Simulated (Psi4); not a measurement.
# UTPSSh/6-31G(d) (spherical functions) run of C2HF2Ge (SMILES C#[C][Ge]([F])[F])

What is the vertical ionisation energy of C2HF2Ge at UTPSSh/6-31G* (spherical functions)? 

The results are computed with Psi4 1.11.

1 further run of the same task is left out (it didn't finish). Runs told in other sessions of the task aren't counted.

### Step 1. The molecule

C2HF2Ge: 6 atoms, total charge 0, spin state doublet. As SMILES, `C#[C][Ge]([F])[F]`. The coordinates come from a PBE0-D4/def2-TZVP relaxation.

Bond lengths: C1–C2 1.206 Å, C2–Ge3 1.892 Å, Ge3–F4 1.728 Å, Ge3–F5 1.728 Å, C1–H6 1.067 Å. Angles: C1–C2–Ge3 171.1°, C2–Ge3–F4 108.5°, C2–Ge3–F5 108.5°, F4–Ge3–F5 104.7°, C2–C1–H6 178.2°.

### Step 2. Energy and gradient at UTPSSh/6-31G(d) (spherical functions)

File run.py:

```python
import psi4

psi4.set_memory('2200 MB')
psi4.set_num_threads(1)
psi4.set_output_file('output.dat', False)

m = psi4.geometry("""
0 2
C     -0.190100     0.518400     1.692900
C     -0.131400     0.204200     0.530300
Ge    -0.289600    -0.139700    -1.323100
F     -0.276600    -1.850600    -1.565100
F      1.142900     0.424100    -2.108200
H     -0.213200     0.779700     2.727000
symmetry c1
no_reorient
no_com
""")

options = {'basis': '6-31G*', 'reference': 'uks', 'puream': True, 'e_convergence': 1e-09, 'd_convergence': 1e-08, 'scf_type': 'pk', 'dft_radial_points': 99, 'dft_spherical_points': 590, 'maxiter': 100}
psi4.set_options(options)

e = psi4.gradient("tpssh")
print('gradient / Eh bohr^-1')
print(e.np.round(6))
```

On the command line:

```
$ python run.py
```

output.dat:

```text
[...]
  Running in c1 symmetry.
[...]
  Nuclear repulsion =  338.439495053189944
[...]
  Multiplicity = 2
[...]
  Nalpha       = 32
  Nbeta        = 31
[...]
    Number of basis functions: 90
[...]
   @UKS iter   1: -2351.74472405018605   -2.28284e+00   3.07519e-02 ADIIS/DIIS
[...]
   @UKS iter  17: -2353.12933280761808   -3.63798e-12   6.74547e-09 DIIS
[...]
   @S^2 Observed:                7.521456504E-01
[...]
    Orbital Energies [Eh]
    ---------------------
    Alpha Occupied:
       1A   -398.520936     2A    -49.664906     3A    -44.160959
       4A    -44.160006     5A    -44.159625     6A    -24.602980
       7A    -24.602952     8A    -10.157953     9A    -10.143493
      10A     -6.234513    11A     -4.400680    12A     -4.399732
      13A     -4.397684    14A     -1.236769    15A     -1.226425
      16A     -1.214856    17A     -1.213510    18A     -1.213108
      19A     -1.133766    20A     -1.108839    21A     -0.753154
      22A     -0.587992    23A     -0.532194    24A     -0.447068
      25A     -0.441809    26A     -0.407470    27A     -0.379518
      28A     -0.377577    29A     -0.369598    30A     -0.306149
      31A     -0.299589    32A     -0.246635
[...]
  @UKS Final Energy: -2353.12933280761808
   => Energetics <=
    Nuclear Repulsion Energy =            338.4394950531899440
    One-Electron Energy =               -3949.1502113894412105
    Two-Electron Energy =                1357.9186588047764417
    DFT Exchange-Correlation Energy =    -100.3372752761431457
    Empirical Dispersion Energy =           0.0000000000000000
    VV10 Nonlocal Energy =                  0.0000000000000000
    Total Energy =                      -2353.1293328076180842
  UHF NO Occupations:
  HONO-2 :   30  A 1.9998940
  HONO-1 :   31  A 1.9993473
[...]
 Multipole Moments:
 ------------------------------------------------------------------------------------
     Multipole            Electronic (a.u.)      Nuclear  (a.u.)        Total (a.u.)
 ------------------------------------------------------------------------------------
 L = 1.  Multiply by 2.5417464519 to convert [e a0] to [Debye]
 Dipole X            :          6.2509752           -6.8270136           -0.5760383
 Dipole Y            :         23.5936928          -23.0425645            0.5511284
 Dipole Z            :        112.9263531         -112.1225533            0.8037998
 Magnitude           :                                                    1.1321028
[...]
  -Total Gradient:
     Atom            X                  Y                   Z
    ------   -----------------  -----------------  -----------------
       1        0.001616048739    -0.006547818743    -0.023202972343
       2       -0.001505808957     0.006319199351     0.022513863188
       3        0.007387165188    -0.005372814337    -0.002918813174
       4        0.000078203585     0.008656811113     0.000987455155
       5       -0.007174970642    -0.003032862139     0.003756931761
       6       -0.000291366133    -0.000094395143    -0.001153002747
[...]
```

Standard output:

```text
gradient / Eh bohr^-1
[[ 1.6160e-03 -6.5480e-03 -2.3203e-02]
 [-1.5060e-03  6.3190e-03  2.2514e-02]
 [ 7.3870e-03 -5.3730e-03 -2.9190e-03]
 [ 7.8000e-05  8.6570e-03  9.8700e-04]
 [-7.1750e-03 -3.0330e-03  3.7570e-03]
 [-2.9100e-04 -9.4000e-05 -1.1530e-03]]
```

Wall time 44 s (1 thread of Intel Xeon 6975P-C (Granite Rapids), shared host); peak memory 1.1 GiB.

### Step 3. The singlet cation at the same level

File c2hf2ge.json:

```json
{
 "schema_name": "qcschema_input",
 "schema_version": 1,
 "molecule": {
  "schema_name": "qcschema_molecule",
  "schema_version": 2,
  "symbols": ["C", "C", "Ge", "F", "F", "H"],
  "geometry": [-0.35923694, 0.97963402, 3.19911736, -0.24831001, 0.38588207, 1.00212176, -0.54726469, -0.26399474, -2.50029664, -0.52269825, -3.49712717, -2.95761036, 2.15976799, 0.80143285, -3.98392062, -0.40288961, 1.47341946, 5.15328314],
  "molecular_charge": 1,
  "molecular_multiplicity": 1,
  "fix_symmetry": "c1",
  "fix_com": true,
  "fix_orientation": true
 },
 "driver": "gradient",
 "model": {
  "method": "tpssh",
  "basis": "6-31G*"
 },
 "keywords": {
  "puream": true,
  "e_convergence": 1e-09,
  "d_convergence": 1e-08,
  "scf_type": "pk",
  "dft_radial_points": 99,
  "dft_spherical_points": 590,
  "scf_properties": ["MAYER_INDICES", "DIPOLE", "LOWDIN_CHARGES"]
 }
}
```

On the command line:

```
$ psi4 --qcschema c2hf2ge.json -n 1 --memory 2200MB
```

stdout, cut to the lines that bear on the results:

```text
[...]
  Running in c1 symmetry.
[...]
  Nuclear repulsion =  338.439494839305610
[...]
  Multiplicity = 1
[...]
  Nalpha       = 31
  Nbeta        = 31
[...]
    Number of basis functions: 90
[...]
   @RKS iter   1: -2351.47579456521680   -2.01391e+00   3.04008e-02 DIIS/ADIIS
[...]
   @RKS iter  14: -2352.77671369257450   -7.27596e-12   5.08792e-09 DIIS
[...]
  @RKS Final Energy: -2352.77671369257450
   => Energetics <=
    Nuclear Repulsion Energy =            338.4394948393056097
    One-Electron Energy =               -3932.2950008827265265
    Two-Electron Energy =                1341.0508569386765885
    DFT Exchange-Correlation Energy =     -99.9720645878301610
    Empirical Dispersion Energy =           0.0000000000000000
    VV10 Nonlocal Energy =                  0.0000000000000000
    Total Energy =                      -2352.7767136925745035
[...]
 Multipole Moments:
 ------------------------------------------------------------------------------------
     Multipole            Electronic (a.u.)      Nuclear  (a.u.)        Total (a.u.)
 ------------------------------------------------------------------------------------
 L = 1.  Multiply by 2.5417464519 to convert [e a0] to [Debye]
 Dipole X            :          5.6178513           -6.8270137           -1.2091624
 Dipole Y            :         23.6760555          -23.0425646            0.6334910
 Dipole Z            :        111.6518186         -112.1225534           -0.4707348
 Magnitude           :                                                    1.4439445
[...]
  -Total Gradient:
     Atom            X                  Y                   Z
    ------   -----------------  -----------------  -----------------
       1        0.006576369394    -0.011293635351    -0.030116285003
       2        0.016264614810     0.005169315100     0.064138746416
       3       -0.060990827559     0.028596863398    -0.039359725924
       4        0.015518647728    -0.019891447623     0.008045856004
       5        0.026034065720    -0.003098074048     0.004015060617
       6       -0.003294013832     0.000447619207    -0.006730631336
[...]
```

The result, in JSON:

```text
{
 "driver": "gradient",
 "model": {
  "method": "tpssh",
  "basis": "6-31G*"
 },
 "success": true,
 "return_result": [0.006576369393951861, -0.011293635351271508, -0.030116285002898535, 0.01626461480955184, 0.005169315100199953, 0.06413874641602701, -0.060990827558524446, 0.028596863397717456, -0.039359725924247316, 0.015518647728008825, -0.019891447622656905, 0.00804585600377471, 0.026034065719908767, -0.003098074048483168, 0.004015060616827368, -0.0032940138321752846, 0.0004476192073676194, -0.006730631335552545],
 "properties": {
  "calcinfo_nbasis": 90,
  "calcinfo_nmo": 90,
  "calcinfo_nalpha": 31,
  "calcinfo_nbeta": 31,
  "calcinfo_natom": 6,
  "nuclear_repulsion_energy": 338.4394948393056,
  "return_energy": -2352.7767136925745,
  "return_gradient": [0.006576369393951861, -0.011293635351271508, -0.030116285002898535, 0.01626461480955184, 0.005169315100199953, 0.06413874641602701, -0.060990827558524446, 0.028596863397717456, -0.039359725924247316, 0.015518647728008825, -0.019891447622656905, 0.00804585600377471, 0.026034065719908767, -0.003098074048483168, 0.004015060616827368, -0.0032940138321752846, 0.0004476192073676194, -0.006730631335552545],
  "scf_one_electron_energy": -3932.2950008827265,
  "scf_two_electron_energy": 1341.0508569386766,
  "scf_xc_energy": -99.97206458783016,
  "scf_dipole_moment": [-1.2091624047286293, 0.6334909627796783, -0.47073479924473816],
  "scf_total_energy": -2352.7767136925745,
  "scf_total_gradient": [0.006576369393951861, -0.011293635351271508, -0.030116285002898535, 0.01626461480955184, 0.005169315100199953, 0.06413874641602701, -0.060990827558524446, 0.028596863397717456, -0.039359725924247316, 0.015518647728008825, -0.019891447622656905, 0.00804585600377471, 0.026034065719908767, -0.003098074048483168, 0.004015060616827368, -0.0032940138321752846, 0.0004476192073676194, -0.006730631335552545],
  "scf_iterations": 14
 }
}
```

Run time: 27 s. Hardware: 1 thread of Intel Xeon 6975P-C (Granite Rapids), shared host; peak memory 1.1 GiB.

### Step 4. Outcome

At UTPSSh/6-31G* (spherical functions):

| quantity | value |
| --- | --- |
| doublet C2HF2Ge: total energy | -2353.12933 Eh |
| doublet C2HF2Ge: dipole moment | 2.88 D |
| doublet C2HF2Ge: HOMO energy (highest over α and β) | -6.71 eV |
| doublet C2HF2Ge: LUMO energy (lowest over α and β) | -4.29 eV |
| doublet C2HF2Ge: ⟨S²⟩ | 0.752 |
| doublet C2HF2Ge: largest force on an atom | 1.243 eV/Å |
| singlet cation: total energy | -2352.77671 Eh |
| singlet cation: HOMO energy | -14.31 eV |
| singlet cation: LUMO energy | -12.31 eV |
| singlet cation: HOMO–LUMO gap | 2.00 eV |
| singlet cation: largest force on an atom | 4.012 eV/Å |
| vertical ionisation energy (to the singlet cation) | 9.595 eV |

**Reading.** Removing an electron at fixed nuclei costs 9.60 eV (926 kJ/mol). The largest force (doublet C2HF2Ge) is 1.24 eV/Å: the shape isn't a stationary point for this species at this level. Only the singlet of the ionised species was computed; a triplet could lie lower.
